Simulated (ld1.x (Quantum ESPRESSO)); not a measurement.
# A PAW potential for hafnium, from input to tests

Do these settings give a usable potential? It is generated, then checked for transferability, scattering, ghosts and hardness.

Method: ld1.x (Quantum ESPRESSO) 7.5, PBE, scalar-relativistic.

## (1) The atom and the settings

Typed settings, in words:

```json
{
  "element": "hafnium (Hf, Z = 72)",
  "type": "PAW",
  "frozen core": "[Kr] 4d10 4f14",
  "valence charge": "12",
  "reference configuration": "5s2 5p6 5d2 6s1 6p1",
  "partial waves": "5s (bound): rcut 1.45, rcutus 1.80 bohr; 6s (bound): rcut 1.45, rcutus 1.80 bohr; 5p (bound): rcut 1.90, rcutus 2.25 bohr; 6p (bound): rcut 1.90, rcutus 2.25 bohr; 5d (bound): rcut 1.90, rcutus 2.25 bohr; 5d channel at 0.45 Ry: rcut 1.90, rcutus 2.25 bohr",
  "local potential": "all-electron potential smoothed inside 1.70 bohr (lloc = -1)",
  "core correction": "not asked for",
  "augmentation charge": "BESSEL, radius 1.55 bohr"
}
```

An earlier all-electron run gives the scale for the radii.

All-electron outer shells of the reference configuration (PBE, scalar-relativistic, ld1.x):

```json
{"shell": "4d", "level (eV)": "-208.14", "outermost node (bohr)": "0.23", "outermost maximum (bohr)": "0.47"}
{"shell": "5s", "level (eV)": "-68.49", "outermost node (bohr)": "0.55", "outermost maximum (bohr)": "1.01"}
{"shell": "5p", "level (eV)": "-37.04", "outermost node (bohr)": "0.60", "outermost maximum (bohr)": "1.16"}
{"shell": "4f", "level (eV)": "-18.30", "outermost node (bohr)": "–", "outermost maximum (bohr)": "0.45"}
{"shell": "6s", "level (eV)": "-6.00", "outermost node (bohr)": "1.36", "outermost maximum (bohr)": "2.85"}
{"shell": "5d", "level (eV)": "-3.88", "outermost node (bohr)": "0.67", "outermost maximum (bohr)": "1.67"}
{"shell": "6p", "level (eV)": "-2.06", "outermost node (bohr)": "1.65", "outermost maximum (bohr)": "3.95"}
```

## (2) Generating the potential

File Hf.in:

```
 &input
   title='Hf', zed=72., rel=1, dft='PBE', iswitch=3,
   config='[Xe] 4f14 5d2 6s1 6p1',
   nld=3, rlderiv=2.45, eminld=-7.0, emaxld=5.0, deld=0.02
 /
 &inputp
   pseudotype=3, lpaw=.true., tm=.true., lloc=-1, rcloc=1.70,
   nlcc=.false.,
   which_augfun='BESSEL', rmatch_augfun=1.55,
   file_pseudopw='Hf.UPF', file_wfcaegen='ae.wfc', file_wfcncgen='nc.wfc', file_beta='beta', file_chi='chi', file_wfcusgen='us.wfc'
 /
6
5S  1  0   2.00   0.00  1.45  1.80  0.0
6S  2  0   1.00   0.00  1.45  1.80  0.0
5P  2  1   6.00   0.00  1.90  2.25  0.0
6P  3  1   1.00   0.00  1.90  2.25  0.0
5D  3  2   2.00   0.00  1.90  2.25  0.0
5D  3  2   0.00   0.45  1.90  2.25  0.0
 &test
   configts(1)='5s2 5p6 5d2 6s1 6p1'
 /
```

The run is started by

```
ld1.x < Hf.in > Hf.out
```

Output in Hf.out (without the banner and most projector matrices):

```text
     Program LD1 v.7.5
     --------------------------- All-electron run ----------------------------

     Hf
     scalar relativistic calculation

     atomic number is 72.00
     dft =PBE   lsd =0 sic =0 latt =0  beta=0.20 tr2=1.0E-14
     Exchange-correlation= PBE
                           (   1   4   3   4   0   0   0)
     mesh =1271 r(mesh) =  99.31870 a.u. xmin = -7.00 dx = 0.01250
     1 Ry =  13.60569312 eV, c = 137.03599908

     n l     nl                  e(Ry)          e(Ha)          e(eV)
     1 0     1S 1( 2.00)     -4798.7201     -2399.3601    -65289.9132
     2 0     2S 1( 2.00)      -820.7533      -410.3766    -11166.9174
     2 1     2P 1( 6.00)      -720.6234      -360.3117     -9804.5815
     3 0     3S 1( 2.00)      -187.0946       -93.5473     -2545.5524
     3 1     3P 1( 6.00)      -157.1863       -78.5931     -2138.6285
     4 0     4S 1( 2.00)       -37.7796       -18.8898      -514.0171
     4 1     4P 1( 6.00)       -27.9696       -13.9848      -380.5461
     3 2     3D 1(10.00)      -121.8108       -60.9054     -1657.3203
     5 0     5S 1( 2.00)        -5.0337        -2.5169       -68.4875
     5 1     5P 1( 6.00)        -2.7225        -1.3612       -37.0409
     4 2     4D 1(10.00)       -15.2978        -7.6489      -208.1374
     4 3     4F 1(14.00)        -1.3450        -0.6725       -18.3001
     5 2     5D 1( 2.00)        -0.2850        -0.1425        -3.8780
     6 0     6S 1( 1.00)        -0.4411        -0.2205        -6.0014
     6 1     6P 1( 1.00)        -0.1516        -0.0758        -2.0622

     final scf error:  5.7E-15 reached in  27 iterations

     Etot =  -30156.161789 Ry,  -15078.080895 Ha, -410295.483069 eV

     Ekin =   33046.370848 Ry,   16523.185424 Ha,  449618.780593 eV
     Encl =  -74392.321502 Ry,  -37196.160751 Ha,-1012159.097063 eV
     Eh   =   11804.847416 Ry,    5902.423708 Ha,  160613.131308 eV
     Exc  =    -615.058552 Ry,    -307.529276 Ha,   -8368.297907 eV

     normalization and overlap integrals

     s(1S/1S) =  1.000000  <r> =   0.0190  <r2> =    0.0005  r(max) =   0.0120
     s(2S/2S) =  1.000000  <r> =   0.0804  <r2> =    0.0076  r(max) =   0.0679
     s(2P/2P) =  1.000000  <r> =   0.0717  <r2> =    0.0063  r(max) =   0.0556
     s(3S/3S) =  1.000000  <r> =   0.2086  <r2> =    0.0498  r(max) =   0.1917
     s(3P/3P) =  1.000000  <r> =   0.2085  <r2> =    0.0504  r(max) =   0.1893
     s(4S/4S) =  1.000000  <r> =   0.4682  <r2> =    0.2475  r(max) =   0.4375
     s(4P/4P) =  1.000000  <r> =   0.4976  <r2> =    0.2818  r(max) =   0.4599
     s(3D/3D) =  1.000000  <r> =   0.1890  <r2> =    0.0419  r(max) =   0.1550
     s(5S/5S) =  1.000000  <r> =   1.1348  <r2> =    1.4493  r(max) =   1.0109
     s(5P/5P) =  1.000000  <r> =   1.3409  <r2> =    2.0452  r(max) =   1.1599
     s(4D/4D) =  1.000000  <r> =   0.5352  <r2> =    0.3323  r(max) =   0.4716
     s(4F/4F) =  1.000000  <r> =   0.6770  <r2> =    0.5945  r(max) =   0.4542
     s(5D/5D) =  1.000000  <r> =   2.4027  <r2> =    7.1524  r(max) =   1.6667
     s(6S/6S) =  1.000000  <r> =   3.3791  <r2> =   13.0003  r(max) =   2.8529
     s(6P/6P) =  1.000000  <r> =   4.8606  <r2> =   27.3563  r(max) =   3.9485

     ------------------------ End of All-electron run ------------------------

     --------------------- Generating PAW atomic setup --------------------

      Generating local potential from pseudized AE potential:
      Matching radius rcloc =   1.7000

      Local pseudo, rcloc= 1.688 Estimated cut-off energy=     8.75 Ry

      Computing core charge for PAW:

       r > 0.90 : true rho core
       r < 0.90 : rho core = a sin(br)/r    a=  30.60  b=   2.92

      Integrated core pseudo-charge :  13.58
      Wfc-us  5S rcutus= 1.819  Estimated cut-off energy=    16.67 Ry
      Wfc-us  6S rcutus= 1.819  Estimated cut-off energy=    33.54 Ry
      Wfc-us  5P rcutus= 2.278  Estimated cut-off energy=    16.66 Ry
      Wfc-us  6P rcutus= 2.278  Estimated cut-off energy=    31.13 Ry
      Wfc-us  5D rcutus= 2.278  Estimated cut-off energy=    21.93 Ry
      Wfc-us  5D rcutus= 2.278  Estimated cut-off energy=    25.20 Ry

     Required augmentation: BESSEL   radius:    1.550000
     Suggested rho cutoff for augmentation:  40.50 Ry

     Estimated PAW energy = -695.388749 Ryd

     The PAW screened D coefficients
     8.45601     4.21542     0.00000     0.00000     0.00000     0.00000
     4.21542     1.86084     0.00000     0.00000     0.00000     0.00000
     0.00000     0.00000    -0.19141     1.07926     0.00000     0.00000
     0.00000     0.00000     1.07926     0.59331     0.00000     0.00000
     0.00000     0.00000     0.00000     0.00000     0.06925     0.06993
     0.00000     0.00000     0.00000     0.00000     0.06993     0.07261

     The PAW descreened D coefficients (US)
     2.93531     0.75409     0.00000     0.00000     0.00000     0.00000
     0.75409     0.00335     0.00000     0.00000     0.00000     0.00000
     0.00000     0.00000     3.83766    -0.82505     0.00000     0.00000
     0.00000     0.00000    -0.82505    -1.40446     0.00000     0.00000
     0.00000     0.00000     0.00000     0.00000     0.95045     0.82927
     0.00000     0.00000     0.00000     0.00000     0.82927     0.71813

     ------------------- End of pseudopotential generation -------------------

     [... the all-electron block is printed once more ...]


     Computing logarithmic derivative in   2.44026
     Computing logarithmic derivative in   2.44026
     Computing the partial wave expansion
     R is outside the sphere for l=    0 j= 0.00
     R is outside the sphere for l=    0 j= 0.00
     R is outside the sphere for l=    1 j= 0.00
     R is outside the sphere for l=    1 j= 0.00
     R is outside the sphere for l=    2 j= 0.00
     R is outside the sphere for l=    2 j= 0.00

     ---------------------- Testing the pseudopotential ----------------------

     Hf
     scalar relativistic calculation

     atomic number is 72.00   valence charge is 12.00
     dft = SLA  PW   PBX  PBC   lsd =0 sic =0 latt =0  beta=0.20 tr2=1.0E-14
     mesh =1271 r(mesh) =  99.31870 xmin = -7.00 dx = 0.01250

     n l     nl             e AE (Ry)        e PS (Ry)    De AE-PS (Ry)
     1 0     5S   1( 2.00)       -5.03374       -5.03366       -0.00008
     2 1     5P   1( 6.00)       -2.72246       -2.72246        0.00000
     3 2     5D   1( 2.00)       -0.28503       -0.28494       -0.00009
     2 0     6S   1( 1.00)       -0.44109       -0.44086       -0.00023
     3 1     6P   1( 1.00)       -0.15157       -0.15154       -0.00003

     eps = 3.5E-16  iter =  9

     Etot =  -30156.161789 Ry,  -15078.080895 Ha, -410295.483069 eV
     Etotps =  -695.387202 Ry,    -347.693601 Ha,   -9461.224872 eV

     Ekin =     199.243037 Ry,      99.621519 Ha,    2710.839622 eV
     Encl =    -353.413312 Ry,    -176.706656 Ha,   -4808.433074 eV
     Ehrt =      73.837126 Ry,      36.918563 Ha,    1004.605278 eV
     Ecxc =    -615.054053 Ry,    -307.527026 Ha,   -8368.236698 eV

     ---------------------- End of pseudopotential test ----------------------
```

It took 3.2 s on 1 thread of Intel Xeon Platinum 8488C, shared host. (Generation and the later configuration tests together.)

Partial waves on a coarse radial grid (AE all-electron, PS pseudo):

```tsv
r (bohr)	6p AE	6p PS	5s AE	5s PS
0.113	0.0548	0.0194	0.2245	0.2816
0.225	0.0167	0.0740	0.0756	0.5459
0.338	-0.1054	0.1564	-0.5550	0.7835
0.450	-0.1022	0.2529	-0.4520	0.9790
0.563	-0.0195	0.3506	0.0419	1.1277
0.675	0.0749	0.4338	0.5336	1.2226
0.788	0.1491	0.4922	0.8799	1.2649
0.900	0.1921	0.5173	1.0601	1.2574
1.013	0.2064	0.5068	1.1125	1.2065
1.125	0.1970	0.4633	1.0780	1.1223
1.238	0.1701	0.3927	0.9921	1.0139
1.350	0.1315	0.3050	0.8822	0.8939
1.463	0.0851	0.2089	0.7640	0.7701
1.575	0.0353	0.1150	0.6502	0.6526
1.688	-0.0164	0.0281	0.5445	0.5450
1.800	-0.0672	-0.0464	0.4517	0.4517
1.913	-0.1167	-0.1095	0.3707	0.3707
2.025	-0.1632	-0.1617	0.3027	0.3027
2.138	-0.2072	-0.2071	0.2451	0.2451
2.250	-0.2475	-0.2475	0.1980	0.1980
2.363	-0.2847	-0.2847	0.1590	0.1590
2.475	-0.3182	-0.3182	0.1275	0.1275
2.588	-0.3486	-0.3486	0.1017	0.1017
2.700	-0.3755	-0.3755	0.0812	0.0812
2.813	-0.3995	-0.3995	0.0645	0.0645
2.925	-0.4203	-0.4203	0.0512	0.0512
```

[end of part 1 of 2]
